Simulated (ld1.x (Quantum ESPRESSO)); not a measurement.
# Probing ld1.x with odd inputs (N, PAW)

Aim: generate and test a potential, then make single odd or senseless changes to its input and see how the program answers each.

Program: ld1.x (Quantum ESPRESSO) 7.5. Reference atom: PBEsol, non-relativistic, spherical and spin-unpolarised. All values are calculated.

11 further runs of the same task are left out: 4 that didn't finish, 7 set aside as unsound or not needed.

**1. Starting point**

The settings as typed:

```
element                 : nitrogen (N, Z = 7)
type                    : PAW
frozen core             : [He]
valence charge          : 5
reference configuration : 2s2 2p3
partial waves           : 2s (bound): rcut 0.70, rcutus 0.90 bohr; 2s channel at -0.4 Ry: rcut 0.70, rcutus 0.90 bohr; 2p (bound): rcut 2.00, rcutus 2.75 bohr; 2p channel at -0.15 Ry: rcut 2.00, rcutus 2.75 bohr; 3d channel at -0.1 Ry: rcut 1.85, rcutus 2.30 bohr; 3d channel at 1.05 Ry: rcut 1.85, rcutus 2.30 bohr
local potential         : all-electron potential smoothed inside 1.30 bohr (lloc = -1)
core correction         : a·sin(br)/r model core, default radius (core density twice the valence density)
augmentation charge     : PSQ, inside the norm-conserving radii
```

The outer shells as boxes (Hund's rule for the drawing; the calculation is spin-unpolarised):

```
[He] core
2s [↑↓]
2p [↑ ][↑ ][↑ ]
```

**2. The unchanged input**

N.in reads:

```
 &input
   title='N', zed=7., rel=0, dft='PBESOL', iswitch=3,
   config='[He] 2s2 2p3 3d-2',
   nld=3, rlderiv=3.00, eminld=-3.0, emaxld=5.0, deld=0.02
 /
 &inputp
   pseudotype=3, lpaw=.true., tm=.true., lloc=-1, rcloc=1.30,
   nlcc=.true.,
   which_augfun='PSQ', rmatch_augfun_nc=.true.,
   file_pseudopw='N.UPF', file_wfcaegen='ae.wfc', file_wfcncgen='nc.wfc', file_beta='beta', file_chi='chi', file_wfcusgen='us.wfc'
 /
6
2S  1  0   2.00   0.00  0.70  0.90  0.0
2S  1  0   0.00  -0.40  0.70  0.90  0.0
2P  2  1   3.00   0.00  2.00  2.75  0.0
2P  2  1   0.00  -0.15  2.00  2.75  0.0
3D  3  2  -2.00  -0.10  1.85  2.30  0.0
3D  3  2  -2.00   1.05  1.85  2.30  0.0
 &test
   configts(1)='2s2 2p3'
 /
```

Command:

```sh
$ ld1.x < N.in > N.out
```

What the program wrote to N.out (without the banner and most projector matrices):

```text
     Program LD1 v.7.5
     --------------------------- All-electron run ----------------------------

     N

     atomic number is  7.00
     dft =PBESOL   lsd =0 sic =0 latt =0  beta=0.20 tr2=1.0E-14
     Exchange-correlation= PBESOL
                           (   1   4  10   8   0   0   0)
     mesh =1085 r(mesh) =  99.89202 a.u. xmin = -7.00 dx = 0.01250
     1 Ry =  13.60569312 eV

     n l     nl                  e(Ry)          e(Ha)          e(eV)
     1 0     1S 1( 2.00)       -28.1387       -14.0694      -382.8470
     2 0     2S 1( 2.00)        -1.3546        -0.6773       -18.4308
     2 1     2P 1( 3.00)        -0.5175        -0.2587        -7.0409

     final scf error:  3.1E-15 reached in  19 iterations

     Etot =    -108.420280 Ry,     -54.210140 Ha,   -1475.133055 eV

     Ekin =     108.028000 Ry,      54.014000 Ha,    1469.795818 eV
     Encl =    -255.416321 Ry,    -127.708161 Ha,   -3475.116083 eV
     Eh   =      51.644260 Ry,      25.822130 Ha,     702.655954 eV
     Exc  =     -12.676219 Ry,      -6.338109 Ha,    -172.468744 eV

     normalization and overlap integrals

     s(1S/1S) =  1.000000  <r> =   0.2304  <r2> =    0.0718  r(max) =   0.1483
     s(2S/2S) =  1.000000  <r> =   1.3245  <r2> =    2.1302  r(max) =   1.0167
     s(2P/2P) =  1.000000  <r> =   1.4835  <r2> =    2.9119  r(max) =   0.9793

     ------------------------ End of All-electron run ------------------------

     --------------------- Generating PAW atomic setup --------------------

      Generating local potential from pseudized AE potential:
      Matching radius rcloc =   1.3000

      Local pseudo, rcloc= 1.289 Estimated cut-off energy=    14.66 Ry

      Computing core charge for nlcc:

       r > 0.41 : true rho core
       r < 0.41 : rho core = a sin(br)/r    a=   7.82  b=   6.25

      Integrated core pseudo-charge :   0.74
      Wfc-us  2S rcutus= 0.909  Estimated cut-off energy=    52.44 Ry
      Wfc-us  2S rcutus= 0.909  Estimated cut-off energy=    53.90 Ry
      Wfc-us  2P rcutus= 2.729  Estimated cut-off energy=    11.01 Ry
      Wfc-us  2P rcutus= 2.729  Estimated cut-off energy=    19.56 Ry
      Wfc-us  3D rcutus= 2.291  Estimated cut-off energy=    19.21 Ry
      Wfc-us  3D rcutus= 2.291  Estimated cut-off energy=    20.36 Ry

     Required augmentation: PSQ   radius:    2.750000

     Q pseudized with Bessel functions
     Expected ecutrho=     452.7655 due to l1=  0   l2=  2

     Estimated PAW energy =  -27.154897 Ryd

     The PAW screened D coefficients
     0.86738     0.87982     0.00000     0.00000     0.00000     0.00000
     0.87982     0.89206     0.00000     0.00000     0.00000     0.00000
     0.00000     0.00000    -0.51798    -0.22519     0.00000     0.00000
     0.00000     0.00000    -0.22519    -0.19168     0.00000     0.00000
     0.00000     0.00000     0.00000     0.00000    -0.00222    -0.00402
     0.00000     0.00000     0.00000     0.00000    -0.00402    -0.00246

     The PAW descreened D coefficients (US)
     0.68035     0.68369     0.00000     0.00000     0.00000     0.00000
     0.68369     0.68642     0.00000     0.00000     0.00000     0.00000
     0.00000     0.00000     1.74770     0.99147     0.00000     0.00000
     0.00000     0.00000     0.99147     0.33322     0.00000     0.00000
     0.00000     0.00000     0.00000     0.00000     0.00460     0.00844
     0.00000     0.00000     0.00000     0.00000     0.00844     0.01868

     ------------------- End of pseudopotential generation -------------------

     [... the all-electron block is printed once more ...]


     Computing logarithmic derivative in   2.99774
     Computing logarithmic derivative in   2.99774
     Computing the partial wave expansion
     R is outside the sphere for l=    0 j= 0.00
     R is outside the sphere for l=    0 j= 0.00
     R is outside the sphere for l=    1 j= 0.00
     R is outside the sphere for l=    1 j= 0.00
     R is outside the sphere for l=    2 j= 0.00
     R is outside the sphere for l=    2 j= 0.00

     ---------------------- Testing the pseudopotential ----------------------

     N

     atomic number is  7.00   valence charge is  5.00
     dft = SLA  PW   PSX  PSC   lsd =0 sic =0 latt =0  beta=0.20 tr2=1.0E-14
     mesh =1085 r(mesh) =  99.89202 xmin = -7.00 dx = 0.01250

     n l     nl             e AE (Ry)        e PS (Ry)    De AE-PS (Ry)
     1 0     2S   1( 2.00)       -1.35464       -1.35464        0.00000
     2 1     2P   1( 3.00)       -0.51750       -0.51750        0.00000

     eps = 2.1E-17  iter =  1

     Etot =    -108.420280 Ry,     -54.210140 Ha,   -1475.133055 eV
     Etotps =   -27.154897 Ry,     -13.577449 Ha,    -369.461199 eV

     Ekin =      20.367316 Ry,      10.183658 Ha,     277.111449 eV
     Encl =     -51.154925 Ry,     -25.577462 Ha,    -695.998206 eV
     Ehrt =      16.308930 Ry,       8.154465 Ha,     221.894302 eV
     Ecxc =     -12.676219 Ry,      -6.338109 Ha,    -172.468744 eV
     (Ecc =      -1.414160 Ry,      -0.707080 Ha,     -19.240621 eV)

     ---------------------- End of pseudopotential test ----------------------
```

It took 2.5 s on 1 thread, shared host. This counts the later configuration tests of the new file too.

All-electron and pseudo partial waves u(r) = r·R(r), from the program's wave files:

```
r (bohr)    2s AE   2s PS   2p AE   2p PS
   0.138  -0.3803  0.1523  0.1223  0.0097
   0.275  -0.1176  0.3077  0.3240  0.0379
   0.413   0.2415  0.4675  0.5035  0.0828
   0.550   0.5344  0.6203  0.6347  0.1402
   0.688   0.7340  0.7528  0.7203  0.2066
   0.825   0.8453  0.8462  0.7654  0.2761
   0.963   0.8895  0.8895  0.7798  0.3448
   1.100   0.8858  0.8858  0.7719  0.4070
   1.238   0.8508  0.8508  0.7488  0.4598
   1.375   0.7973  0.7973  0.7162  0.4995
   1.513   0.7335  0.7335  0.6774  0.5251
   1.650   0.6661  0.6661  0.6359  0.5359
   1.788   0.5984  0.5984  0.5930  0.5328
   1.925   0.5336  0.5336  0.5505  0.5180
   2.062   0.4729  0.4729  0.5091  0.4939
   2.200   0.4164  0.4164  0.4690  0.4634
   2.338   0.3652  0.3652  0.4310  0.4296
   2.475   0.3194  0.3194  0.3954  0.3953
   2.613   0.2782  0.2782  0.3620  0.3620
   2.750   0.2420  0.2420  0.3311  0.3311
   2.888   0.2099  0.2099  0.3023  0.3023
   3.025   0.1819  0.1819  0.2759  0.2759
   3.162   0.1574  0.1574  0.2517  0.2517
   3.300   0.1359  0.1359  0.2293  0.2293
   3.438   0.1172  0.1172  0.2088  0.2088
   3.575   0.1011  0.1011  0.1902  0.1902
```

**3. Transferability test**

N.test.in reads:

```
 &input
   title='N', zed=7., rel=0, dft='PBESOL', iswitch=2,
   config='[He] 2s2 2p3 3d-2'
 /
 &test
   file_pseudo='N.UPF', nconf=8,
   configts(1)='2s2 2p3',
   configts(2)='2s2 2p2',
   configts(3)='2s2 2p1',
   configts(4)='2s2 2p0',
   configts(5)='2s2 2p3.3',
   configts(6)='2s2 2p2.5',
   configts(7)='2s0 2p5',
   configts(8)='2s1 2p4'
 /
```

Command:

```sh
$ ld1.x < N.test.in > N.test.out
```

N.test.out, the pseudopotential blocks, each with the warnings that came before it:

```text
     ---------------------- Testing the pseudopotential ----------------------

     N

     atomic number is  7.00   valence charge is  5.00
     dft =SLA  PW   PSX  PSC   lsd =0 sic =0 latt =0  beta=0.20 tr2=1.0E-14
     mesh =1085 r(mesh) =  99.89202 xmin = -7.00 dx = 0.01250

     n l     nl             e AE (Ry)        e PS (Ry)    De AE-PS (Ry)
     1 0     2S   1( 2.00)       -1.35464       -1.35464       -0.00000
     2 1     2P   1( 3.00)       -0.51750       -0.51750       -0.00000

     eps = 1.8E-17  iter =  1

     Etot =    -108.420280 Ry,     -54.210140 Ha,   -1475.133055 eV
     Etotps =   -27.154897 Ry,     -13.577449 Ha,    -369.461199 eV

     Ekin =      20.367316 Ry,      10.183658 Ha,     277.111449 eV
     Encl =     -51.154925 Ry,     -25.577462 Ha,    -695.998206 eV
     Ehrt =      16.308930 Ry,       8.154465 Ha,     221.894302 eV
     Ecxc =     -12.676219 Ry,      -6.338109 Ha,    -172.468744 eV
     (Ecc =      -1.414160 Ry,      -0.707080 Ha,     -19.240621 eV)

     ---------------------- End of pseudopotential test ----------------------

     Warning: n=2, l=1 expected 0 nodes, found 1
     ---------------------- Testing the pseudopotential ----------------------

     N

     [...]
     n l     nl             e AE (Ry)        e PS (Ry)    De AE-PS (Ry)
     1 0     2S   1( 2.00)       -2.37232       -2.37817        0.00585  !
     2 1     2P   1( 2.00)       -1.51432       -1.51294       -0.00138

     eps = 6.3E-15  iter = 21

     Etot =    -107.426099 Ry,     -53.713049 Ha,   -1461.606535 eV
     Etotps =   -26.162072 Ry,     -13.081036 Ha,    -355.953121 eV
     dEtot_ae =       0.994181 Ry
     dEtot_ps =       0.992825 Ry,   Delta E=       0.001355 Ry

     [...]
     ---------------------- End of pseudopotential test ----------------------

     ---------------------- Testing the pseudopotential ----------------------

     N

     [...]
     n l     nl             e AE (Ry)        e PS (Ry)    De AE-PS (Ry)
     1 0     2S   1( 2.00)       -3.59607       -3.61547        0.01940  !
     2 1     2P   1( 1.00)       -2.74643       -2.74590       -0.00053

     eps = 5.2E-15  iter = 21

     Etot =    -105.313574 Ry,     -52.656787 Ha,   -1432.864169 eV
     Etotps =   -24.049642 Ry,     -12.024821 Ha,    -327.212044 eV
     dEtot_ae =       3.106706 Ry
     dEtot_ps =       3.105256 Ry,   Delta E=       0.001450 Ry

     [...]
     ---------------------- End of pseudopotential test ----------------------

     ---------------------- Testing the pseudopotential ----------------------

     N

     [...]
     n l     nl             e AE (Ry)        e PS (Ry)    De AE-PS (Ry)
     1 0     2S   1( 2.00)       -4.98404       -4.99532        0.01128  !
     2 1     2P   1( 0.00)       -4.17573       -4.14108       -0.03464  !

     eps = 9.0E-15  iter = 15

     Etot =    -101.867449 Ry,     -50.933725 Ha,   -1385.977252 eV
     Etotps =   -20.616045 Ry,     -10.308022 Ha,    -280.495580 eV
     dEtot_ae =       6.552831 Ry
     dEtot_ps =       6.538852 Ry,   Delta E=       0.013978 Ry

     [...]
     ---------------------- End of pseudopotential test ----------------------

     ---------------------- Testing the pseudopotential ----------------------

     N

     [...]
     n l     nl             e AE (Ry)        e PS (Ry)    De AE-PS (Ry)
     1 0     2S   1( 2.00)       -1.10081       -1.10157        0.00076
     2 1     2P   1( 3.30)       -0.27411       -0.27641        0.00230

     eps = 6.6E-15  iter = 23

     Etot =    -108.538273 Ry,     -54.269137 Ha,   -1476.738440 eV
     Etotps =   -27.273276 Ry,     -13.636638 Ha,    -371.071827 eV
     dEtot_ae =      -0.117994 Ry
     dEtot_ps =      -0.118379 Ry,   Delta E=       0.000385 Ry

     [...]
     ---------------------- End of pseudopotential test ----------------------

     ---------------------- Testing the pseudopotential ----------------------

     N

     [...]
     n l     nl             e AE (Ry)        e PS (Ry)    De AE-PS (Ry)
     1 0     2S   1( 2.00)       -1.83411       -1.83530        0.00120
     2 1     2P   1( 2.50)       -0.98335       -0.98157       -0.00178

     eps = 9.6E-16  iter = 16

     Etot =    -108.047973 Ry,     -54.023986 Ha,   -1470.067559 eV
     Etotps =   -26.783133 Ry,     -13.391567 Ha,    -364.403090 eV
     dEtot_ae =       0.372307 Ry
     dEtot_ps =       0.371764 Ry,   Delta E=       0.000543 Ry

     [...]
     ---------------------- End of pseudopotential test ----------------------

     ---------------------- Testing the pseudopotential ----------------------

     N

     [...]
     n l     nl             e AE (Ry)        e PS (Ry)    De AE-PS (Ry)
     1 0     2S   1( 0.00)       -1.41804       -1.42053        0.00250
     2 1     2P   1( 5.00)       -0.57696       -0.57711        0.00016

     eps = 3.3E-15  iter =  9

     Etot =    -106.741894 Ry,     -53.370947 Ha,   -1452.297447 eV
     Etotps =   -25.476401 Ry,     -12.738200 Ha,    -346.624087 eV
     dEtot_ae =       1.678386 Ry
     dEtot_ps =       1.678497 Ry,   Delta E=      -0.000111 Ry

     [...]
     ---------------------- End of pseudopotential test ----------------------

     ---------------------- Testing the pseudopotential ----------------------

     N

     [...]
     n l     nl             e AE (Ry)        e PS (Ry)    De AE-PS (Ry)
     1 0     2S   1( 1.00)       -1.38773       -1.38988        0.00216
     2 1     2P   1( 4.00)       -0.54851       -0.55112        0.00261

     eps = 9.2E-16  iter = 13

     Etot =    -107.582067 Ry,     -53.791033 Ha,   -1463.728585 eV
     Etotps =   -26.317425 Ry,     -13.158713 Ha,    -358.066808 eV
     dEtot_ae =       0.838213 Ry
     dEtot_ps =       0.837472 Ry,   Delta E=       0.000741 Ry

     [...]
     ---------------------- End of pseudopotential test ----------------------
```

Excitation and ionisation energies from 2s2 2p3, with the error of the potential. A star marks tests that logged a warning. The frozen-core shift comes from a second all-electron run, not shown, with the core orbitals held at their reference shape; it is that run's ΔE less the relaxed one.

```csv
valence configuration,charge,ΔE all-electron (eV),error AE − PS (meV),frozen-core shift (meV)
2s2 2p2 *,+1,13.527,+18,+0.2
2s2 2p1,+2,42.269,+20,+2.2
2s2 2p0,+3,89.156,+190,+13
2s2 2p3.3,-0.3,-1.605,+5.2,0.0
2s2 2p2.5,+0.5,5.065,+7.4,0.0
2s0 2p5,0,22.836,-1.5,+1.4
2s1 2p4,0,11.404,+10,+0.4
```

(Part 1 of 2 ends here.)
